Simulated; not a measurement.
# Cu2Pd: one candidate structure, part 2 of 3

Aim: relax Cu2Pd from this start, tetragonal zirconia type (P4_2/nmc, No. 137), and see where it ends.

DFT PBE, scalar-relativistic, plane waves, PAW. Earlier steps stand in the parts before.

## Step 3: Coarse relaxation

File input.yaml:

```yaml
crystal:
  lattice:
    - [3.894535645, 0.0, 0.0]
    - [0.0, 3.894535645, 0.0]
    - [0.0, 0.0, 5.6066324724]
  atoms:
    - { symbol: Cu, position: [0.0, 0.5, 0.203] }
    - { symbol: Cu, position: [0.0, 0.5, 0.703] }
    - { symbol: Cu, position: [0.5, 0.0, 0.297] }
    - { symbol: Cu, position: [0.5, 0.0, 0.797] }
    - { symbol: Pd, position: [0.0, 0.0, 0.0] }
    - { symbol: Pd, position: [0.5, 0.5, 0.5] }
basis:
  ecutwfc: 420
kpoints:
  mp_grid: { grid: [4, 4, 4] }
hamiltonian:
  xc: pbe
scf:
  occupations: { method: gaussian, width: 0.1 }
  lower_state_search: "off"
output:
  forces: true
  stress: true
  eigenvalues: true
relax:
  adjacent_minimum: "off"
  f_tol: 0.04
  max_steps: 70
  cell: { stress_tol: 0.4 }
```

On the command line:

```console
dft run input.yaml --threads 1 --pin off --max-ram 2560MiB --backend cpu --events-out ev --progress --plain --runs-dir out
```

Standard output:

```text
Warning: RAYON_NUM_THREADS=1 ignored (pool sized by the plan → 1); use --threads N
Engine: dft, aarch64-unknown-linux-gnu
Pseudopotentials: kind: paw
Pseudopotential: Cu, paw, valence charge 19, recommended cutoff 420 eV (normal), Cu.paw
Pseudopotential: Pd, paw, valence charge 18, recommended cutoff 420 eV (normal), Pd.paw
Functional definition: PBE
  parameter kappa = 0.804
  parameter beta = 0.06672455060314922
  exchange = pbe_x(kappa = kappa, mu = beta*pi^2/3)
  correlation = pbe_c(beta = beta)
Crystal: 6 atoms, lattice volume = 85.038 Å³
Basis set: ecut = 420 eV, 1675 PW (Γ), exchange–correlation on 54×54×80 points (8 copies of the dense FFT grid, shifted against one another)
Bands: 68, of which v1, the nominal top of the filled ones, is band 56 counted from 1 (55 counted from 0)
Symmetry: 16 space group operations
Space group: P42/nmc (ITA 137), of the structure as read, at distance tolerance 4.4e-5 Å
k-points: 18 of 64
Non-local potential: Cu, projectors of the file, l = 0: 3, l = 1: 2, l = 2: 3, l = 3: 1
Non-local potential: Pd, projectors of the file, l = 0: 2, l = 1: 2, l = 2: 2, l = 3: 1
PAW form: soft (Blöchl's): semilocal exchange-correlation on the pseudo side does not see the compensation charge
PAW one-centre angular grid: Cu, 590 points (default); XC on 64 Gauss nodes
PAW one-centre angular grid: Pd, 590 points (default); XC on 64 Gauss nodes
Initial density: superposition of atomic densities (neutral atoms: chi_scale 0, normalization atom), corrected by the library's trained network
Initial wavefunctions: pseudopotential atomic-orbital guess
Functional: x = pbe(κ = 0.804, μ = 0.2195149727645171), c = pbe(β = 0.06672455060314922)
SCF iter   1: F=—  HF=-40442.779982 eV  |F-HF|=—  |Δ(HF+E_count)|=         —  Δρ=3.28e-3  dr2=3.90e-3  ethr=1.77e-3  ⟨swp⟩=5.8  Hψ=4507  notcnv=0  defer=25
preconditioner: auto → LDOS  [insulator: Δε(μ)=0.115 eV  Ē_g=9.653 eV  σ=0.100 eV  W_gap=0.50  n_scr=36 (ndim 8)  ℏωp=32.2 eV  f_vac=0.049  D(μ)=1.72/eV (n_scr^D=6)  ε∞_Penn≈12.1  β→1.0]
SCF iter   2: F=—  HF=-40442.783572 eV  |F-HF|=—  |Δ(HF+E_count)|=   3.59e-3  Δρ=5.09e-3  dr2=1.33e-2  ethr=3.48e-6  ⟨swp⟩=2.0  Hψ=2446  notcnv=0  defer=49
SCF iter   3: F=—  HF=-40442.780839 eV  |F-HF|=—  |Δ(HF+E_count)|=   2.73e-3  Δρ=2.69e-3  dr2=3.45e-3  ethr=3.48e-6  ⟨swp⟩=2.0  Hψ=2141  notcnv=0  defer=49
SCF iter   4: F=—  HF=-40442.780120 eV  |F-HF|=—  |Δ(HF+E_count)|=   7.20e-4  Δρ=8.91e-4  dr2=3.97e-4  ethr=3.08e-6  ⟨swp⟩=2.3  Hψ=1475  notcnv=0  defer=49
SCF iter   5: F=—  HF=-40442.780024 eV  |F-HF|=—  |Δ(HF+E_count)|=   9.57e-5  Δρ=1.67e-4  dr2=1.43e-5  ethr=3.54e-7  ⟨swp⟩=2.0  Hψ=1631  notcnv=0  defer=49
SCF iter   6: F=—  HF=-40442.780049 eV  |F-HF|=—  |Δ(HF+E_count)|=   2.49e-5  Δρ=1.78e-5  dr2=1.63e-7  ethr=1.27e-8  ⟨swp⟩=2.1  Hψ=1633  notcnv=0  defer=49
SCF iter   7: F=-40442.780049 eV  HF=-40442.780049 eV  |F-HF|=8.29e-10  |Δ(HF+E_count)|=   2.08e-9  Δρ=2.28e-6  dr2=1.38e-9  ethr=8.93e-11  ⟨swp⟩=8.4  Hψ=5103  notcnv=0
SCF 1 converged in 7 iterations: F = -40442.780049 eV  dr2 = 1.38e-9
relax step   1: F+E_penalty+E_count = -40442.78004882 eV  Δ(F+E_penalty+E_count) = +0.000e0 eV  max|allowed force component| = 2.033e0 eV/Å  Δτ_max = 0.0000 Å  P = +24.390 GPa  Ω = 85.038 Å³  (7 SCF iters, dr2 threshold 1.00e-7 eV, accepted)
Crystal: 6 atoms, lattice volume = 93.149 Å³
Basis set: ecut = 420 eV, 1859 PW (Γ), exchange–correlation on 54×54×80 points (8 copies of the dense FFT grid, shifted against one another)
Initial density: handed on by an earlier stage of this run
Initial wavefunctions: those handed on with the density
iter 1 solved again at ethr=2.04e-4 eV; its pass at ethr=3.10e-3 eV (dr2=2.29e-1 eV) is discarded
SCF iter   1: F=—  HF=-40444.167441 eV  |F-HF|=—  |Δ(HF+E_count)|=         —  Δρ=1.75e-2  dr2=2.30e-1  ethr=2.04e-4  ⟨swp⟩=1.5  Hψ=6096  notcnv=0
preconditioner: auto → LDOS  [metal: Δε(μ)=0.078 eV  Ē_g=9.041 eV  σ=0.100 eV  W_gap=0.38  n_scr=36 (ndim 8)  ℏωp=30.8 eV  f_vac=0.063  D(μ)=2.21/eV (n_scr^D=14)  β→1.0]
SCF iter   2: F=—  HF=-40444.253592 eV  |F-HF|=—  |Δ(HF+E_count)|=   8.62e-2  Δρ=3.34e-2  dr2=6.55e-1  ethr=2.04e-4  ⟨swp⟩=2.6  Hψ=2374  notcnv=0  recentre
SCF iter   3: F=—  HF=-40444.113194 eV  |F-HF|=—  |Δ(HF+E_count)|=   1.40e-1  Δρ=9.95e-3  dr2=6.13e-2  ethr=2.04e-4  ⟨swp⟩=2.0  Hψ=2434  notcnv=0  defer=82
SCF iter   4: F=—  HF=-40444.098732 eV  |F-HF|=—  |Δ(HF+E_count)|=   1.45e-2  Δρ=7.31e-4  dr2=1.78e-4  ethr=5.47e-5  ⟨swp⟩=2.0  Hψ=1688  notcnv=0  defer=84
SCF iter   5: F=—  HF=-40444.098967 eV  |F-HF|=—  |Δ(HF+E_count)|=   2.35e-4  Δρ=4.75e-4  dr2=1.07e-4  ethr=1.59e-7  ⟨swp⟩=2.0  Hψ=2117  notcnv=0  defer=84
SCF iter   6: F=—  HF=-40444.098969 eV  |F-HF|=—  |Δ(HF+E_count)|=   2.37e-6  Δρ=2.13e-4  dr2=2.86e-5  ethr=9.51e-8  ⟨swp⟩=2.6  Hψ=1741  notcnv=0  defer=84
SCF iter   7: F=—  HF=-40444.098965 eV  |F-HF|=—  |Δ(HF+E_count)|=   4.01e-6  Δρ=3.35e-5  dr2=9.66e-7  ethr=2.55e-8  ⟨swp⟩=2.1  Hψ=1463  notcnv=0  defer=84
SCF iter   8: F=-40444.098965 eV  HF=-40444.098965 eV  |F-HF|=3.64e-11  |Δ(HF+E_count)|=   7.73e-8  Δρ=2.94e-6  dr2=3.19e-9  ethr=5.36e-10  ⟨swp⟩=8.3  Hψ=4862  notcnv=0
SCF 2 converged in 8 iterations: F = -40444.098965 eV  dr2 = 3.19e-9
relax step   2: F+E_penalty+E_count = -40444.09896498 eV  Δ(F+E_penalty+E_count) = -1.319e0 eV  max|allowed force component| = 9.498e-1 eV/Å  Δτ_max = 0.0938 Å  P = +6.157 GPa  Ω = 93.149 Å³  energy of the carried Pulay correction = -4.856e-3 eV  (8 SCF iters, dr2 threshold 6.00e-7 eV, accepted)
Crystal: 6 atoms, lattice volume = 95.647 Å³
iter 1 solved again at ethr=5.90e-5 eV; its pass at ethr=3.10e-3 eV (dr2=6.60e-2 eV) is discarded
SCF iter   1: F=—  HF=-40444.450821 eV  |F-HF|=—  |Δ(HF+E_count)|=         —  Δρ=1.12e-2  dr2=6.63e-2  ethr=5.90e-5  ⟨swp⟩=1.9  Hψ=5823  notcnv=0
preconditioner: auto → LDOS  [metal: Δε(μ)=0.069 eV  Ē_g=8.813 eV  σ=0.100 eV  W_gap=0.37  n_scr=36 (ndim 8)  ℏωp=30.4 eV  f_vac=0.067  D(μ)=2.34/eV (n_scr^D=14)  β→1.0]
SCF iter   2: F=—  HF=-40444.429923 eV  |F-HF|=—  |Δ(HF+E_count)|=   2.09e-2  Δρ=5.39e-3  dr2=2.32e-2  ethr=5.90e-5  ⟨swp⟩=2.1  Hψ=2341  notcnv=0
SCF iter   3: F=—  HF=-40444.427445 eV  |F-HF|=—  |Δ(HF+E_count)|=   2.48e-3  Δρ=5.88e-3  dr2=1.96e-2  ethr=2.07e-5  ⟨swp⟩=2.2  Hψ=2135  notcnv=0
SCF iter   4: F=—  HF=-40444.422856 eV  |F-HF|=—  |Δ(HF+E_count)|=   4.59e-3  Δρ=1.14e-3  dr2=8.09e-4  ethr=1.75e-5  ⟨swp⟩=2.1  Hψ=1672  notcnv=0
SCF iter   5: F=—  HF=-40444.422709 eV  |F-HF|=—  |Δ(HF+E_count)|=   1.47e-4  Δρ=2.24e-4  dr2=3.32e-5  ethr=7.22e-7  ⟨swp⟩=2.0  Hψ=1759  notcnv=0
SCF iter   6: F=—  HF=-40444.422711 eV  |F-HF|=—  |Δ(HF+E_count)|=   2.28e-6  Δρ=3.42e-5  dr2=8.06e-7  ethr=2.96e-8  ⟨swp⟩=2.1  Hψ=1669  notcnv=0
SCF iter   7: F=-40444.422711 eV  HF=-40444.422711 eV  |F-HF|=9.72e-8  |Δ(HF+E_count)|=   1.51e-7  Δρ=1.12e-5  dr2=9.32e-8  ethr=5.36e-10  ⟨swp⟩=5.9  Hψ=5088  notcnv=0
SCF 3 converged in 7 iterations: F = -40444.422711 eV  dr2 = 9.32e-8
relax step   3: F+E_penalty+E_count = -40444.42271109 eV  Δ(F+E_penalty+E_count) = -3.237e-1 eV  max|allowed force component| = 3.586e-1 eV/Å  Δτ_max = 0.0984 Å  P = +1.611 GPa  Ω = 95.647 Å³  energy of the carried Pulay correction = -6.264e-3 eV  (7 SCF iters, dr2 threshold 6.00e-7 eV, accepted)
[... 11 lines left out ...]
relax step   4: F+E_penalty+E_count = -40444.48140256 eV  Δ(F+E_penalty+E_count) = -5.869e-2 eV  max|allowed force component| = 4.306e-3 eV/Å  Δτ_max = 0.0704 Å  P = -0.249 GPa  Ω = 97.010 Å³  energy of the carried Pulay correction = -7.016e-3 eV  (6 SCF iters, dr2 threshold 6.00e-7 eV, accepted)
[... 9 lines left out ...]
relax step   5: F+E_penalty+E_count = -40444.48290059 eV  Δ(F+E_penalty+E_count) = -1.498e-3 eV  max|allowed force component| = 3.940e-3 eV/Å  Δτ_max = 0.0018 Å  P = -0.087 GPa  Ω = 96.844 Å³  energy of the carried Pulay correction = -6.925e-3 eV  (5 SCF iters, dr2 threshold 6.00e-7 eV, accepted)
[... 11 lines left out ...]
relax step   6: F+E_penalty+E_count = -40444.49087455 eV  Δ(F+E_penalty+E_count) = -7.974e-3 eV  max|allowed force component| = 4.174e-2 eV/Å  Δτ_max = 0.0092 Å  P = +1.041 GPa  Ω = 95.524 Å³  energy of the carried Pulay correction = -6.196e-3 eV  (6 SCF iters, dr2 threshold 5.44e-7 eV, accepted)
[... 10 lines left out ...]
relax step   7: F+E_penalty+E_count = -40444.49200948 eV  Δ(F+E_penalty+E_count) = -1.135e-3 eV  max|allowed force component| = 1.703e-2 eV/Å  Δτ_max = 0.0061 Å  P = +0.289 GPa  Ω = 96.317 Å³  energy of the carried Pulay correction = -6.635e-3 eV  (6 SCF iters, dr2 threshold 6.00e-7 eV, accepted)
[... 11 lines left out ...]
relax step   8: F+E_penalty+E_count = -40444.49419642 eV  Δ(F+E_penalty+E_count) = -2.187e-3 eV  max|allowed force component| = 9.676e-4 eV/Å  Δτ_max = 0.0037 Å  P = -0.081 GPa  Ω = 96.489 Å³  energy of the carried Pulay correction = -6.730e-3 eV  (6 SCF iters, dr2 threshold 5.25e-7 eV, accepted)
Basis set: ecut = 420 eV, 1879 PW (Γ), exchange–correlation on 60×60×80 points (8 copies of the dense FFT grid, shifted against one another)
Initial wavefunctions: pseudopotential atomic-orbital guess (no wavefunctions were taken with the density)
iter 1 solved again at ethr=2.53e-7 eV; its pass at ethr=3.10e-3 eV (dr2=2.84e-4 eV) is discarded
SCF iter   1: F=—  HF=-40444.471168 eV  |F-HF|=—  |Δ(HF+E_count)|=         —  Δρ=2.62e-3  dr2=2.20e-4  ethr=2.53e-7  ⟨swp⟩=3.0  Hψ=7227  notcnv=0
preconditioner: auto → LDOS  [metal: Δε(μ)=0.066 eV  Ē_g=8.719 eV  σ=0.100 eV  W_gap=0.36  n_scr=36 (ndim 8)  ℏωp=30.2 eV  f_vac=0.069  D(μ)=1.98/eV (n_scr^D=14)  β→1.0]
SCF iter   2: F=—  HF=-40444.509871 eV  |F-HF|=—  |Δ(HF+E_count)|=   3.87e-2  Δρ=2.22e-3  dr2=2.89e-3  ethr=1.97e-7  ⟨swp⟩=2.5  Hψ=2271  notcnv=0  recentre
SCF iter   3: F=—  HF=-40444.502218 eV  |F-HF|=—  |Δ(HF+E_count)|=   7.65e-3  Δρ=1.16e-3  dr2=7.32e-5  ethr=1.97e-7  ⟨swp⟩=2.1  Hψ=2241  notcnv=0
SCF iter   4: F=—  HF=-40444.509235 eV  |F-HF|=—  |Δ(HF+E_count)|=   7.02e-3  Δρ=1.74e-4  dr2=1.81e-5  ethr=6.54e-8  ⟨swp⟩=2.0  Hψ=2128  notcnv=0
SCF iter   5: F=—  HF=-40444.509321 eV  |F-HF|=—  |Δ(HF+E_count)|=   8.64e-5  Δρ=4.07e-5  dr2=1.01e-6  ethr=1.62e-8  ⟨swp⟩=2.5  Hψ=1722  notcnv=0
SCF iter   6: F=—  HF=-40444.509322 eV  |F-HF|=—  |Δ(HF+E_count)|=   9.62e-7  Δρ=6.29e-6  dr2=2.55e-8  ethr=8.98e-10  ⟨swp⟩=2.0  Hψ=1597  notcnv=0
SCF iter   7: F=-40444.509322 eV  HF=-40444.509322 eV  |F-HF|=1.33e-9  |Δ(HF+E_count)|=   1.75e-8  Δρ=1.28e-6  dr2=3.11e-10  ethr=3.43e-12  ⟨swp⟩=3.6  Hψ=4596  notcnv=0
SCF 9 converged in 7 iterations: F = -40444.509322 eV  dr2 = 3.11e-10
relax step   9: F+E_penalty+E_count = -40444.50932229 eV  Δ(F+E_penalty+E_count) = -1.513e-2 eV  max|allowed force component| = 9.731e-4 eV/Å  Δτ_max = 0.0000 Å  P = +0.254 GPa  Ω = 96.489 Å³  stress off target by 3.91e-1 GPa  SCF on the basis re-selected at this cell (its energy is not comparable with the rows above)  (7 SCF iters)
basis re-selected at this cell: Δ(F+E_penalty+E_count) = -1.513e-2 eV, ΔP = +0.335 GPa vs the last step (what re-selecting the basis moved, of the pressure what is left beyond the Pulay correction that the steps carried, after the strain that the cell walked since its last selection, with what the two solves' SCF thresholds leave and, on support functions, any second-order correction that the steps lacked; it is no measure of the basis error at this ecutwfc). The dense FFT grid was sized anew with the basis: this SCF ran on 30×30×40 points, the steps before it on 27×27×40, so part of this shift can come from that change (see relax.cell in the input reference). This SCF's stress stands 3.91e-1 GPa from its target on what of the cell is left free (relax.cell.stress_tol is 4.00e-1 GPa) and its largest allowed force component is 9.73e-4 eV/Å (relax.f_tol is 4.00e-2 eV/Å): within both
SCF converged after 7 iterations
Free energy (F): -40444.509322 eV
Harris-Foulkes:  -40444.509322 eV  (|F-HF|=1.33e-9)
Internal energy: -40444.499429 eV  (E = F + TS)
E sigma→0 (E₀):  -40444.504376 eV
Entropy (-TS):   -0.009893 eV (-1.649 meV/atom)
Fermi energy:    13.254620 eV
--- Per-component energies (eV) ---
  E_band       = -2168.756174
  E_kinetic    = 2227.807230
  E_local      = -23334.801808  (includes V_loc(G=0)·N_el)
  E_nonlocal   = 2007.433265
  E_hartree    = 10150.275196
  E_xc         = -690.576961
  E_vxc        = -878.594806  (∫ρ·V_xc dr)
  E_paw        = -14165.452398  (= ΣΔE_a)
  E_vpaw       = -2491.150246  (= ΣTr[D̂ρ^β])
  E_aug_tail   = 0.001588  (compensation charges beyond the density's cutoff)
  E_ewald      = -16639.185541
  E_smearing   = -0.009893  (= −TS)
  E_closure    = 0.000000  (closes the sum)
  Σ components = -40444.509322   (vs F -40444.509322, Δ=0.00e0)
--- Forces (eV/Å), atoms counted from 1 ---
  atom   1  Cu     0.00000000     0.00000000    -0.00097305
  atom   2  Cu    -0.00000000    -0.00000000    -0.00097305
  atom   3  Cu    -0.00000000    -0.00000000     0.00097305
  atom   4  Cu     0.00000000     0.00000000     0.00097305
  atom   5  Pd    -0.00000000    -0.00000000    -0.00000000
  atom   6  Pd     0.00000000     0.00000000     0.00000000
  max |Σ_I F_I| component: 6.78e-21 eV/Å
--- Stress (GPa, compression-positive) ---
        0.391269       0.000000       0.000000
        0.000000       0.391269       0.000000
        0.000000       0.000000      -0.020260
  P = ⅓ Tr σ = 0.2541 GPa (2.541 kbar)
--- Band table (eV; the first three rows and the last of 18) ---
  k-point 0: bands = ["-98.6932", "-98.6923", "-98.6913", "-98.6904", "-70.8902", "-70.8901", "-56.1191", "-56.1179", "-56.0914", "-56.0901", "-56.0659", "-56.0659", "-56.0633", "-56.0633", "-56.0582", "-56.0582", "-56.0557", "-56.0557", "-36.6561", "-36.6561", "-36.6550", "-36.6550", "-36.6088", "-36.6054", "6.1785", "8.6227", "9.3150", "9.3880", "9.5202", "9.6349", "9.8401", "9.8401", "9.9403", "10.0474", "10.0474", "10.2128", "10.4351", "10.4351", "10.6883", "10.7172", "11.0221", "11.0221", "11.0954", "11.4964", "11.5138", "11.7806", "11.8224", "11.9197", "11.9197", "11.9636", "12.0234", "12.1166", "12.3835", "12.4222", "12.4222", "13.5658", "14.0005", "14.6936", "14.6936", "18.5433", "20.3621", "21.0834", "21.3099", "22.0898", "22.0898", "22.5288", "22.5288", "22.9920"]
  k-point 1: bands = ["-98.6929", "-98.6921", "-98.6915", "-98.6907", "-70.8902", "-70.8901", "-56.1150", "-56.1139", "-56.0954", "-56.0942", "-56.0656", "-56.0656", "-56.0637", "-56.0637", "-56.0578", "-56.0578", "-56.0561", "-56.0561", "-36.6559", "-36.6559", "-36.6552", "-36.6552", "-36.6084", "-36.6059", "6.5212", "8.7989", "8.8727", "9.4360", "9.5317", "9.5420", "9.5781", "9.8620", "9.8620", "10.0080", "10.0080", "10.2798", "10.4175", "10.5852", "10.5852", "10.5985", "11.0872", "11.0872", "11.3507", "11.5162", "11.6625", "11.7411", "11.7867", "11.8118", "11.8118", "11.8163", "11.9520", "11.9520", "12.0985", "12.1360", "12.2793", "12.5641", "15.5928", "15.5928", "16.3110", "18.6168", "19.6638", "19.7487", "19.7487", "20.4901", "21.7037", "23.5302", "23.5302", "23.6538"]
  k-point 2: bands = ["-98.6922", "-98.6922", "-98.6914", "-98.6914", "-70.8901", "-70.8901", "-56.1052", "-56.1052", "-56.1041", "-56.1041", "-56.0647", "-56.0647", "-56.0646", "-56.0646", "-56.0570", "-56.0570", "-56.0569", "-56.0569", "-36.6556", "-36.6556", "-36.6556", "-36.6556", "-36.6071", "-36.6071", "7.5001", "7.5001", "9.2021", "9.2021", "9.6337", "9.6337", "9.7786", "9.7786", "9.9271", "9.9271", "9.9272", "9.9272", "10.4575", "10.4575", "10.9645", "10.9645", "10.9646", "10.9646", "11.3806", "11.3806", "11.6266", "11.6266", "11.6269", "11.6269", "11.8015", "11.8015", "11.9734", "11.9734", "11.9773", "11.9773", "12.2265", "12.2265", "17.4426", "17.4426", "17.4429", "17.4429", "18.9126", "18.9126", "19.5395", "19.5395", "21.1100", "21.1100", "25.0138", "25.0138"]
  k-point 17: bands = ["-98.6918", "-98.6918", "-98.6918", "-98.6918", "-70.8902", "-70.8902", "-56.1048", "-56.1048", "-56.1048", "-56.1048", "-56.0653", "-56.0653", "-56.0648", "-56.0648", "-56.0563", "-56.0563", "-56.0562", "-56.0562", "-36.6569", "-36.6569", "-36.6569", "-36.6569", "-36.6061", "-36.6061", "9.0090", "9.0090", "9.0090", "9.0090", "9.4767", "9.4767", "9.6449", "9.6449", "9.8675", "9.8675", "10.7648", "10.7648", "10.7648", "10.7648", "10.9679", "10.9679", "10.9938", "10.9938", "10.9938", "10.9938", "11.3622", "11.3622", "11.6949", "11.6949", "12.0741", "12.0741", "12.0741", "12.0741", "12.6804", "12.6804", "13.5016", "13.5016", "13.7296", "13.7296", "13.7296", "13.7296", "14.6717", "14.6717", "24.0466", "24.0466", "24.0466", "24.0466", "24.8835", "24.8835"]
--- Relaxed structure (8 steps of the walk, 8 accepted, 1 SCFs on fresh bases) ---
  F+E_penalty+E_count = -40444.50932229 eV   max|allowed force component| = 9.731e-4 eV/Å   (the final SCF, on the basis selected at the relaxed cell)
  cell:  # Å, volume = 96.4891 Å³
    - [4.21853887401723, -5.287536493736617e-33, -4.4346914755708035e-32]
    - [-5.287536493736617e-33, 4.21853887401723, 1.9231281924800113e-32]
    - [-6.506975828817985e-32, 2.768564459382769e-32, 5.4219343192998615]
  atoms:
    - { symbol: Cu, position: [-2.5012597768009765e-33, 0.5, 0.25004235465436064] }
    - { symbol: Cu, position: [2.0977869012472233e-33, 0.5, 0.7500423546543606] }
    - { symbol: Cu, position: [0.5, -1.65355483645723e-34, 0.24995764534563944] }
    - { symbol: Cu, position: [0.5, 1.3135715990548051e-34, 0.7499576453456396] }
    - { symbol: Pd, position: [-6.419724295014803e-35, 3.399832374024207e-35, 6.4459499698065925e-21] }
    - { symbol: Pd, position: [0.5, 0.5, 0.5] }
```

Run time: 84 s. Hardware: 1 thread of Arm Neoverse V1, shared host; peak memory 0.41 GiB.

Step by step:

```csv
step,E - E(step 1) (eV/cell),largest force component (eV/Å),pressure (GPa),volume (Å³)
1,0.0000,2.0335,24.39,85.04
2,-1.3189,0.9498,6.16,93.15
3,-1.6427,0.3586,1.61,95.65
4,-1.7014,0.0043,-0.25,97.01
5,-1.7029,0.0039,-0.09,96.84
6,-1.7108,0.0417,1.04,95.52
7,-1.7120,0.0170,0.29,96.32
8,-1.7141,0.0010,-0.08,96.49
9,-1.7293,0.0010,0.25,96.49
```

Step 1 is the start. Step 9 repeats the geometry before it on a plane-wave basis chosen anew for that cell, so its energy need not be comparable with the rows above.

|  | before | after | change |
| --- | --- | --- | --- |
| a (Å) | 3.895 | 4.219 | +8.3 % |
| b (Å) | 3.895 | 4.219 | +8.3 % |
| c (Å) | 5.607 | 5.422 | -3.3 % |
| volume (Å³/atom) | 14.17 | 16.08 | +13.5 % |
| shortest distance (Å) | 2.255 | 2.507 | +11.2 % |
| space group (0.01 Å) | P4_2/nmc | I4/mmm | changed |

(Continued in part 3 of 3.)
